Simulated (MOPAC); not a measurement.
# One shape, several levels: C3H8FNSi (SMILES [H]/N=C/[SiH](C)CF)

We compute a comparison of 4 runs (AM1, MNDO, PM6, PM7) of C3H8FNSi. 

The results are computed with MOPAC 23.2.5.

7 further runs of the same task are left out: 1 that didn't finish, 6 set aside as unsound or not needed.

### 1 The system as given

The species is C3H8FNSi (14 atoms), meant as a singlet with charge 0. As SMILES, `[H]/N=C/[SiH](C)CF`. The shape comes from a force field and isn't a relaxed structure. This is one conformer, not always the lowest.

Bond lengths: C1–Si2 1.871 Å, Si2–C3 1.880 Å, C3–N4 1.244 Å, Si2–C5 1.844 Å, C5–F6 1.381 Å, C1–H7 1.114 Å, C1–H8 1.038 Å, C1–H9 1.144 Å, Si2–H10 1.513 Å, C3–H11 1.120 Å, N4–H12 0.983 Å, C5–H13 1.132 Å, C5–H14 1.090 Å. Some angles: C1–Si2–C3 109.6°, C1–Si2–C5 113.1°, C3–Si2–C5 109.6°, Si2–C3–N4 124.2°, Si2–C5–F6 109.2°, C1–Si2–H10 105.7°, C3–Si2–H10 109.1°, C5–Si2–H10 109.5°, Si2–C1–H7 107.5°, Si2–C1–H8 111.2°.

### 2 Energy and gradient at AM1 (run 1)

calc.mop reads:

```
AM1 DISP GRADIENTS BONDS 1SCF AUX(PRECISION=6) THREADS=1
gradient of C3H8FNSi

C -0.677400 1 -1.570300 1 0.762300 1
Si 0.332600 1 -0.027300 1 0.446500 1
C 1.131000 1 -0.131300 1 -1.252600 1
N 0.698100 1 0.448500 1 -2.265000 1
C -0.656200 1 1.523900 1 0.571100 1
F -1.205000 1 1.613600 1 1.835400 1
H -1.504400 1 -1.587600 1 0.016500 1
H -0.094000 1 -2.425200 1 0.679000 1
H -1.176200 1 -1.469200 1 1.787200 1
H 1.415600 1 -0.022400 1 1.502600 1
H 2.099200 1 -0.693500 1 -1.290800 1
H 1.219500 1 0.288900 1 -3.082400 1
H -1.527900 1 1.587400 1 -0.148800 1
H -0.067700 1 2.435300 1 0.467800 1
```

Launch:

```
mopac calc.mop
```

calc.out:

```text
MOPAC v23.2.5
AM1 CALCULATION RESULTS
[...]
           Empirical Formula: C3 H8 N Si F  =    14 atoms
      MOLECULAR POINT GROUP   :   C1
[...]
     SCF FIELD WAS ACHIEVED
[...]
                              SUM =        -51.93090 KCAL/MOL = FINAL HEAT OF FORMATION
          TOTAL ENERGY            =      -1270.29666 EV
          ELECTRONIC ENERGY       =      -4172.01478 EV
          CORE-CORE REPULSION     =       2901.71812 EV
          COSMO AREA              =        144.51 SQUARE ANGSTROMS
          COSMO VOLUME            =        139.07 CUBIC ANGSTROMS
          GRADIENT NORM           =        155.75393          =       41.62699 PER ATOM
          IONIZATION POTENTIAL    =         10.145670 EV
          HOMO LUMO ENERGIES (EV) =        -10.146  0.792
          NO. OF FILLED LEVELS    =         18
          MOLECULAR WEIGHT        =        105.1868         POINT GROUP:  C1
[...]
 DIPOLE           X         Y         Z       TOTAL
 POINT-CHG.     0.881    -0.764    -0.103     1.171
 HYBRID         0.631    -0.452    -0.797     1.113
 SUM            1.512    -1.216    -0.900     2.139
[...]
 * JOB ENDED NORMALLY *
[...]
```

It took 0.04 s on 1 thread of Arm Neoverse N1, shared host.

### 3 Energy and forces at MNDO (run 2)

c3h8fnsi.mop reads:

```
MNDO 1SCF BONDS DISP GRADIENTS AUX(PRECISION=6) THREADS=1
C3H8FNSi

C -0.677400 1 -1.570300 1 0.762300 1
Si 0.332600 1 -0.027300 1 0.446500 1
C 1.131000 1 -0.131300 1 -1.252600 1
N 0.698100 1 0.448500 1 -2.265000 1
C -0.656200 1 1.523900 1 0.571100 1
F -1.205000 1 1.613600 1 1.835400 1
H -1.504400 1 -1.587600 1 0.016500 1
H -0.094000 1 -2.425200 1 0.679000 1
H -1.176200 1 -1.469200 1 1.787200 1
H 1.415600 1 -0.022400 1 1.502600 1
H 2.099200 1 -0.693500 1 -1.290800 1
H 1.219500 1 0.288900 1 -3.082400 1
H -1.527900 1 1.587400 1 -0.148800 1
H -0.067700 1 2.435300 1 0.467800 1
```

Launch:

```
mopac c3h8fnsi.mop
```

c3h8fnsi.out:

```text
MOPAC v23.2.5
MNDO CALCULATION RESULTS
[...]
           Empirical Formula: C3 H8 N Si F  =    14 atoms
      MOLECULAR POINT GROUP   :   C1
[...]
     SCF FIELD WAS ACHIEVED
[...]
                              SUM =        -51.38020 KCAL/MOL = FINAL HEAT OF FORMATION
          TOTAL ENERGY            =      -1271.79534 EV
          ELECTRONIC ENERGY       =      -4178.10907 EV
          CORE-CORE REPULSION     =       2906.31373 EV
          COSMO AREA              =        144.51 SQUARE ANGSTROMS
          COSMO VOLUME            =        139.07 CUBIC ANGSTROMS
          GRADIENT NORM           =        210.57290          =       56.27797 PER ATOM
          IONIZATION POTENTIAL    =         10.721026 EV
          HOMO LUMO ENERGIES (EV) =        -10.721  0.885
          NO. OF FILLED LEVELS    =         18
          MOLECULAR WEIGHT        =        105.1868         POINT GROUP:  C1
[...]
 DIPOLE           X         Y         Z       TOTAL
 POINT-CHG.     1.021    -0.848    -0.427     1.394
 HYBRID         0.778    -0.458    -0.845     1.236
 SUM            1.799    -1.306    -1.272     2.561
[...]
 * JOB ENDED NORMALLY *
[...]
```

Run time: 0.04 s. Hardware: 1 thread of Arm Neoverse N1, shared host.

### 4 Energy and gradient at PM6 (run 3)

calc.mop reads:

```
PM6 1SCF BONDS GRADIENTS DISP AUX(PRECISION=6) THREADS=1
C3H8FNSi, PM6

C     -0.677400 1    -1.570300 1     0.762300 1
Si     0.332600 1    -0.027300 1     0.446500 1
C      1.131000 1    -0.131300 1    -1.252600 1
N      0.698100 1     0.448500 1    -2.265000 1
C     -0.656200 1     1.523900 1     0.571100 1
F     -1.205000 1     1.613600 1     1.835400 1
H     -1.504400 1    -1.587600 1     0.016500 1
H     -0.094000 1    -2.425200 1     0.679000 1
H     -1.176200 1    -1.469200 1     1.787200 1
H      1.415600 1    -0.022400 1     1.502600 1
H      2.099200 1    -0.693500 1    -1.290800 1
H      1.219500 1     0.288900 1    -3.082400 1
H     -1.527900 1     1.587400 1    -0.148800 1
H     -0.067700 1     2.435300 1     0.467800 1
```

Launch:

```
mopac calc.mop
```

calc.out:

```text
MOPAC v23.2.5
PM6 CALCULATION RESULTS
[...]
           Empirical Formula: C3 H8 N Si F  =    14 atoms
      MOLECULAR POINT GROUP   :   C1
[...]
     SCF FIELD WAS ACHIEVED
[...]
                              SUM =        -34.47448 KCAL/MOL = FINAL HEAT OF FORMATION
          TOTAL ENERGY            =      -1199.33851 EV
          ELECTRONIC ENERGY       =      -4023.57594 EV
          CORE-CORE REPULSION     =       2824.23743 EV
          COSMO AREA              =        144.51 SQUARE ANGSTROMS
          COSMO VOLUME            =        139.07 CUBIC ANGSTROMS
          GRADIENT NORM           =        150.76093          =       40.29255 PER ATOM
          IONIZATION POTENTIAL    =          9.421349 EV
          HOMO LUMO ENERGIES (EV) =         -9.421  0.228
          NO. OF FILLED LEVELS    =         18
          MOLECULAR WEIGHT        =        105.1868         POINT GROUP:  C1
[...]
 DIPOLE           X         Y         Z       TOTAL
 POINT-CHG.     1.608    -0.970     0.304     1.902
 HYBRID         0.040    -0.426    -1.041     1.126
 SUM            1.647    -1.396    -0.737     2.282
[...]
 * JOB ENDED NORMALLY *
[...]
```

Wall time 0.04 s (1 thread of Arm Neoverse N1, shared host).

### 5 Energy and gradient at PM7 (run 4)

job.mop reads:

```
PM7 1SCF DISP GRADIENTS BONDS AUX(PRECISION=9) THREADS=1
C3H8FNSi, PM7

C -0.677400 1 -1.570300 1 0.762300 1
Si 0.332600 1 -0.027300 1 0.446500 1
C 1.131000 1 -0.131300 1 -1.252600 1
N 0.698100 1 0.448500 1 -2.265000 1
C -0.656200 1 1.523900 1 0.571100 1
F -1.205000 1 1.613600 1 1.835400 1
H -1.504400 1 -1.587600 1 0.016500 1
H -0.094000 1 -2.425200 1 0.679000 1
H -1.176200 1 -1.469200 1 1.787200 1
H 1.415600 1 -0.022400 1 1.502600 1
H 2.099200 1 -0.693500 1 -1.290800 1
H 1.219500 1 0.288900 1 -3.082400 1
H -1.527900 1 1.587400 1 -0.148800 1
H -0.067700 1 2.435300 1 0.467800 1
```

Launch:

```
mopac job.mop
```

job.out:

```text
MOPAC v23.2.5
PM7 CALCULATION RESULTS
[...]
           Empirical Formula: C3 H8 N Si F  =    14 atoms
      MOLECULAR POINT GROUP   :   C1
[...]
     SCF FIELD WAS ACHIEVED
[...]
                              SUM =        -43.86738 KCAL/MOL = FINAL HEAT OF FORMATION
          TOTAL ENERGY            =      -1229.58031 EV
          ELECTRONIC ENERGY       =      -4121.83288 EV
          CORE-CORE REPULSION     =       2892.25257 EV
          COSMO AREA              =        144.51 SQUARE ANGSTROMS
          COSMO VOLUME            =        139.07 CUBIC ANGSTROMS
          GRADIENT NORM           =        147.42384          =       39.40068 PER ATOM
          IONIZATION POTENTIAL    =          9.982303 EV
          HOMO LUMO ENERGIES (EV) =         -9.982  0.510
          NO. OF FILLED LEVELS    =         18
          MOLECULAR WEIGHT        =        105.1868         POINT GROUP:  C1
[...]
 DIPOLE           X         Y         Z       TOTAL
 POINT-CHG.     1.585    -1.231    -0.092     2.009
 HYBRID         0.134    -0.318    -0.852     0.920
 SUM            1.719    -1.549    -0.944     2.499
[...]
 * JOB ENDED NORMALLY *
[...]
```

Run time: 0.04 s. Hardware: 1 thread of Arm Neoverse N1, shared host.

### 6 All runs side by side

```csv
run,level,heat of formation (kcal/mol),dipole moment (D),HOMO energy (eV),LUMO energy (eV),wall time
1,AM1,-51.93,2.14,-10.15,0.79,0.04 s
2,MNDO,-51.38,2.56,-10.72,0.89,0.04 s
3,PM6,-34.47,2.28,-9.42,0.23,0.04 s
4,PM7,-43.87,2.50,-9.98,0.51,0.04 s
```

### 7 Summary of results

```
                                        quantity           value
                             run 4: total energy    -45.18624 Eh
                            run 4: dipole moment          2.50 D
                              run 4: HOMO energy        -9.98 eV
                              run 4: LUMO energy         0.51 eV
                            run 4: HOMO–LUMO gap        10.49 eV
                        run 4: dispersion energy    -4.32 kJ/mol
run 4: heat of formation at this unrelaxed shape  -43.9 kcal/mol
                 run 4: largest force on an atom      3.963 eV/Å
```

**Reading.** The dipole moment (its size) runs from 2.14 D (AM1) to 2.56 D (MNDO). The HOMO–LUMO gap runs from 9.65 eV (PM6) to 11.61 eV (MNDO). Force-field and semi-empirical energies have zeros of their own, so their totals don't compare. All runs together took 0.16 s, the longest 0.04 s.
